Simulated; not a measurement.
# An Al vacancy in zincblende AlN, 63 atoms, charge −3

Wanted: path and barrier of the jump (PBEsol and HSE06).

Method: density functional theory, PAW datasets, plane waves.

## 1. Starting point

63 atoms (31 Al, 32 N); a = 8.755 Å, b = 8.755 Å, c = 8.755 Å, α = 90.00°, β = 90.00°, γ = 90.00°. All atoms were shaken off their sites by about 0.02 Å along each axis. Defect site 1: (0.500, 0.500, 0.500).

Steps to follow: (2) PBEsol relaxation at the single k point (¼, ¼, ¼), on 1 × NVIDIA GB200 with 8 threads of Arm Neoverse-V2; (3) HSE06 single point at the single k point (¼, ¼, ¼), on 1 × NVIDIA GB200 with 8 threads of Arm Neoverse-V2; (4) PBEsol band at the single k point (¼, ¼, ¼), on 1 × NVIDIA GB200 with 8 threads of Arm Neoverse-V2; (5) HSE06 single point at the single k point (¼, ¼, ¼), on 1 × NVIDIA GB200 with 8 threads of Arm Neoverse-V2.

## 2. Relaxing the atoms with PBEsol

The input, in.yaml:

```yaml
crystal:
  lattice:
    - [8.755444, 0.000000, 0.000000]
    - [0.000000, 8.755444, 0.000000]
    - [0.000000, 0.000000, 8.755444]
  atoms:
    - { symbol: Al, position: [0.000157, 0.002596, 0.000602] }
    - { symbol: Al, position: [0.998354, 0.001019, 0.501468] }
    - { symbol: Al, position: [0.999463, 0.496961, 0.996831] }
    - { symbol: Al, position: [0.997257, 0.503336, 0.498802] }
    - { symbol: Al, position: [0.498048, 0.996109, 0.997005] }
    - { symbol: Al, position: [0.497971, 0.999600, 0.501057] }
    - { symbol: Al, position: [0.499569, 0.499775, 0.000361] }
    - { symbol: Al, position: [0.253203, 0.251514, 0.998843] }
    - { symbol: Al, position: [0.248171, 0.247781, 0.501107] }
    - { symbol: Al, position: [0.255487, 0.749982, 0.000405] }
    - { symbol: Al, position: [0.252030, 0.748747, 0.500257] }
    - { symbol: Al, position: [0.750517, 0.251129, 0.999821] }
    - { symbol: Al, position: [0.750147, 0.252551, 0.498609] }
    - { symbol: Al, position: [0.752568, 0.746684, 0.997130] }
    - { symbol: Al, position: [0.751532, 0.748488, 0.499167] }
    - { symbol: Al, position: [0.252221, 0.999529, 0.249391] }
    - { symbol: Al, position: [0.250276, 0.001721, 0.749419] }
    - { symbol: Al, position: [0.249606, 0.501340, 0.253815] }
    - { symbol: Al, position: [0.250362, 0.497688, 0.749698] }
    - { symbol: Al, position: [0.750119, 0.000713, 0.248869] }
    - { symbol: Al, position: [0.748564, 0.999729, 0.753831] }
    - { symbol: Al, position: [0.753642, 0.497739, 0.251681] }
    - { symbol: Al, position: [0.748365, 0.498110, 0.750330] }
    - { symbol: Al, position: [0.003841, 0.244632, 0.249614] }
    - { symbol: Al, position: [0.996531, 0.251077, 0.752938] }
    - { symbol: Al, position: [0.000503, 0.747336, 0.251585] }
    - { symbol: Al, position: [0.001414, 0.749666, 0.749012] }
    - { symbol: Al, position: [0.501045, 0.245505, 0.249226] }
    - { symbol: Al, position: [0.499219, 0.251936, 0.752359] }
    - { symbol: Al, position: [0.502585, 0.752099, 0.250807] }
    - { symbol: Al, position: [0.499005, 0.747874, 0.748229] }
    - { symbol: N, position: [0.128798, 0.125794, 0.124215] }
    - { symbol: N, position: [0.123113, 0.127393, 0.625850] }
    - { symbol: N, position: [0.125380, 0.625131, 0.123990] }
    - { symbol: N, position: [0.125359, 0.626567, 0.626140] }
    - { symbol: N, position: [0.621172, 0.125027, 0.124226] }
    - { symbol: N, position: [0.624531, 0.123158, 0.629880] }
    - { symbol: N, position: [0.629123, 0.624462, 0.125950] }
    - { symbol: N, position: [0.624802, 0.623484, 0.630331] }
    - { symbol: N, position: [0.368476, 0.372337, 0.123635] }
    - { symbol: N, position: [0.373442, 0.379484, 0.627849] }
    - { symbol: N, position: [0.375728, 0.872974, 0.126186] }
    - { symbol: N, position: [0.372296, 0.875795, 0.629897] }
    - { symbol: N, position: [0.874406, 0.376149, 0.126171] }
    - { symbol: N, position: [0.876905, 0.372297, 0.623425] }
    - { symbol: N, position: [0.874752, 0.879381, 0.126008] }
    - { symbol: N, position: [0.875346, 0.875932, 0.625985] }
    - { symbol: N, position: [0.373550, 0.129069, 0.372353] }
    - { symbol: N, position: [0.375427, 0.131628, 0.876549] }
    - { symbol: N, position: [0.377647, 0.622035, 0.379164] }
    - { symbol: N, position: [0.374857, 0.623759, 0.875907] }
    - { symbol: N, position: [0.870054, 0.121546, 0.374615] }
    - { symbol: N, position: [0.876125, 0.124597, 0.871797] }
    - { symbol: N, position: [0.877814, 0.623408, 0.373874] }
    - { symbol: N, position: [0.876493, 0.624055, 0.878587] }
    - { symbol: N, position: [0.123256, 0.373945, 0.375441] }
    - { symbol: N, position: [0.124431, 0.371467, 0.879106] }
    - { symbol: N, position: [0.127572, 0.880969, 0.374819] }
    - { symbol: N, position: [0.129684, 0.875886, 0.875907] }
    - { symbol: N, position: [0.626623, 0.373429, 0.376746] }
    - { symbol: N, position: [0.629856, 0.380358, 0.871088] }
    - { symbol: N, position: [0.624015, 0.874768, 0.375178] }
    - { symbol: N, position: [0.623016, 0.877112, 0.873063] }
  symmetry: { detect: false }
kpoints:
  mp_grid: { grid: [1, 1, 1], shift: [0.25, 0.25, 0.25] }
hamiltonian:
  xc: pbesol
total_charge: -3
scf:
  occupations: { method: fermi_dirac, width: 0.01 }
relax:
  f_tol: 0.03
  max_steps: 80
  escape_saddle: false
  adjacent_minimum: "off"
output:
  forces: true
  eigenvalues: true
  populations: true
  charged_corrections: { epsilon: 8.5 }
```

Started as:

```
> dft run in.yaml --threads 8 --pin off --max-ram 118750MiB --runs-dir r --events-out ev --progress --plain --backend cuda --devices 0, --max-vram 170GiB
```

Only the run's report was kept, not its log:

```
                           item             value
                    plane waves             13205
                       k points                 1
                          bands               191
                      electrons               256
SCF iterations of the last step                 6
               free energy (eV)       -28432.1613
        E at zero smearing (eV)       -28432.1613
              Fermi energy (eV)             9.266
           largest force (eV/Å)  0.025 on atom 30
             monopole term (eV)             2.470
```

Run time: 3.4 s. Hardware: 1 × NVIDIA GB200 with 8 threads of Arm Neoverse-V2, shared host; peak host memory 1.6 GiB.

The walk:

```
accepted step  energy change (eV)  largest force component (eV/Å)  SCF cycles
            1               0.000                           2.515           6
            2              -1.787                           1.466           6
            3              -2.288                           0.477           6
            4              -2.452                           0.083           6
            5              -2.454                           0.023           6
```

Largest shifts, less the median shift:

```
atom  shift (Å)      dx      dy      dz
 N50      0.240  -0.132   0.139  -0.143
 N41      0.199  -0.096  -0.148   0.091
 N60      0.184   0.100  -0.096  -0.122
 N39      0.183   0.114   0.126   0.068
Al28      0.079   0.016   0.068   0.037
 N61      0.078  -0.035  -0.052   0.047
 N49      0.075   0.000  -0.075   0.009
Al24      0.068  -0.043   0.052   0.010
```

Distances from the vacant site:

```
atom  before (Å)  after (Å)  own shift (Å)
 N50       1.846      2.084          0.238
 N60       1.903      2.088          0.186
 N41       1.896      2.089          0.200
 N39       1.914      2.092          0.183
Al18       3.074      3.054          0.034
Al28       3.128      3.055          0.078
Al15       3.096      3.055          0.054
Al30       3.104      3.056          0.068
```

At the single k point (¼, ¼, ¼) the filled levels end at 7.918 eV and the empty ones begin at 10.616 eV, a spacing of 2.70 eV.

## 3. Single point with HSE06

The input, in.yaml:

```yaml
crystal:
  lattice:
    - [8.755444, 0.000000, 0.000000]
    - [0.000000, 8.755444, 0.000000]
    - [0.000000, 0.000000, 8.755444]
  atoms:
    - { symbol: Al, position: [0.000129, 0.999898, 0.000332] }
    - { symbol: Al, position: [0.000120, 0.999861, 0.500417] }
    - { symbol: Al, position: [0.000087, 0.499973, 0.000331] }
    - { symbol: Al, position: [0.000160, 0.499876, 0.500307] }
    - { symbol: Al, position: [0.500258, 0.999927, 0.000326] }
    - { symbol: Al, position: [0.500101, 0.999905, 0.500313] }
    - { symbol: Al, position: [0.500117, 0.499871, 0.000346] }
    - { symbol: Al, position: [0.250629, 0.250383, 0.999342] }
    - { symbol: Al, position: [0.253255, 0.253030, 0.503205] }
    - { symbol: Al, position: [0.250542, 0.749526, 0.001409] }
    - { symbol: Al, position: [0.253160, 0.746853, 0.497568] }
    - { symbol: Al, position: [0.749756, 0.250315, 0.001400] }
    - { symbol: Al, position: [0.747117, 0.252866, 0.497623] }
    - { symbol: Al, position: [0.749670, 0.749392, 0.999146] }
    - { symbol: Al, position: [0.746891, 0.746628, 0.502835] }
    - { symbol: Al, position: [0.250627, 0.998924, 0.250824] }
    - { symbol: Al, position: [0.250527, 0.000973, 0.749944] }
    - { symbol: Al, position: [0.253219, 0.502794, 0.253438] }
    - { symbol: Al, position: [0.253155, 0.497143, 0.747327] }
    - { symbol: Al, position: [0.749739, 0.000942, 0.250766] }
    - { symbol: Al, position: [0.749637, 0.998679, 0.749854] }
    - { symbol: Al, position: [0.747072, 0.497218, 0.253408] }
    - { symbol: Al, position: [0.746921, 0.502438, 0.747121] }
    - { symbol: Al, position: [0.999116, 0.250388, 0.250834] }
    - { symbol: Al, position: [0.001189, 0.250288, 0.749954] }
    - { symbol: Al, position: [0.001209, 0.749518, 0.250713] }
    - { symbol: Al, position: [0.998980, 0.749416, 0.749819] }
    - { symbol: Al, position: [0.503014, 0.253049, 0.253487] }
    - { symbol: Al, position: [0.497432, 0.252937, 0.747278] }
    - { symbol: Al, position: [0.497364, 0.746862, 0.253338] }
    - { symbol: Al, position: [0.502642, 0.746692, 0.747147] }
    - { symbol: N, position: [0.125264, 0.124848, 0.125376] }
    - { symbol: N, position: [0.123220, 0.122909, 0.625421] }
    - { symbol: N, position: [0.123286, 0.624872, 0.123362] }
    - { symbol: N, position: [0.124531, 0.625704, 0.626172] }
    - { symbol: N, position: [0.625306, 0.122897, 0.123457] }
    - { symbol: N, position: [0.626081, 0.124151, 0.626242] }
    - { symbol: N, position: [0.626128, 0.625705, 0.124632] }
    - { symbol: N, position: [0.637946, 0.637694, 0.638166] }
    - { symbol: N, position: [0.374773, 0.374359, 0.124692] }
    - { symbol: N, position: [0.362632, 0.362323, 0.638246] }
    - { symbol: N, position: [0.375623, 0.877146, 0.123386] }
    - { symbol: N, position: [0.374589, 0.875948, 0.626156] }
    - { symbol: N, position: [0.877518, 0.375226, 0.123422] }
    - { symbol: N, position: [0.876266, 0.374271, 0.626151] }
    - { symbol: N, position: [0.875585, 0.875151, 0.125225] }
    - { symbol: N, position: [0.877261, 0.876899, 0.625232] }
    - { symbol: N, position: [0.374788, 0.124186, 0.374906] }
    - { symbol: N, position: [0.375602, 0.122892, 0.877639] }
    - { symbol: N, position: [0.362704, 0.637715, 0.362817] }
    - { symbol: N, position: [0.374597, 0.625619, 0.876453] }
    - { symbol: N, position: [0.877552, 0.122897, 0.375699] }
    - { symbol: N, position: [0.875526, 0.124729, 0.875683] }
    - { symbol: N, position: [0.876355, 0.625675, 0.374745] }
    - { symbol: N, position: [0.877296, 0.624731, 0.877390] }
    - { symbol: N, position: [0.124566, 0.374405, 0.374908] }
    - { symbol: N, position: [0.123262, 0.375159, 0.877663] }
    - { symbol: N, position: [0.123291, 0.877159, 0.375685] }
    - { symbol: N, position: [0.125097, 0.875144, 0.875657] }
    - { symbol: N, position: [0.638174, 0.362288, 0.362823] }
    - { symbol: N, position: [0.626010, 0.374252, 0.876453] }
    - { symbol: N, position: [0.626028, 0.875935, 0.374753] }
    - { symbol: N, position: [0.625124, 0.876909, 0.877437] }
  symmetry: { detect: false }
kpoints:
  mp_grid: { grid: [1, 1, 1], shift: [0.25, 0.25, 0.25] }
hamiltonian:
  xc: hse06
total_charge: -3
scf:
  occupations: { method: fermi_dirac, width: 0.01 }
output:
  forces: true
  eigenvalues: true
  populations: true
  charged_corrections: { epsilon: 8.5 }
  eigenstates: { kpoints: [[0.25, 0.25, 0.25]], e_range: [-6.0, 6.0], localisation: true }
```

Started as:

```
> dft run in.yaml --threads 8 --pin off --max-ram 118750MiB --runs-dir r --events-out ev --progress --plain --backend cuda --devices 0, --max-vram 170GiB
```

The log of this run was not kept. Its report gave:

```
                   item             value
            plane waves             13205
               k points                 1
                  bands               191
              electrons               256
         SCF iterations                17
   outer exchange loops                 2
       free energy (eV)       -29018.5032
E at zero smearing (eV)       -29018.5032
      Fermi energy (eV)             9.159
   largest force (eV/Å)  0.214 on atom 50
     monopole term (eV)             2.470
```

It took 7.2 s on 1 × NVIDIA GB200 with 8 threads of Arm Neoverse-V2, shared host; peak host memory 2.4 GiB.

Spacing of the frontier levels at the single k point (¼, ¼, ¼): 4.01 eV (7.157 to 11.164 eV).

The states next to the gap (eigenstates.tsv), from the top filled level:

```
level (eV)  spin  filling  atoms sharing it  main element  its share  largest atom
     -0.20  both     2.00               2.8             N       0.87    N39 (0.59)
      0.00  both     2.00               4.0             N       0.88    N50 (0.38)
      0.00  both     2.00               4.0             N       0.88    N41 (0.46)
      4.01  both     0.00              56.5            Al       0.62             –
      4.01  both     0.00              56.5            Al       0.62             –
      4.01  both     0.00              56.5            Al       0.62             –
```


(Continued in part 2 of 2.)
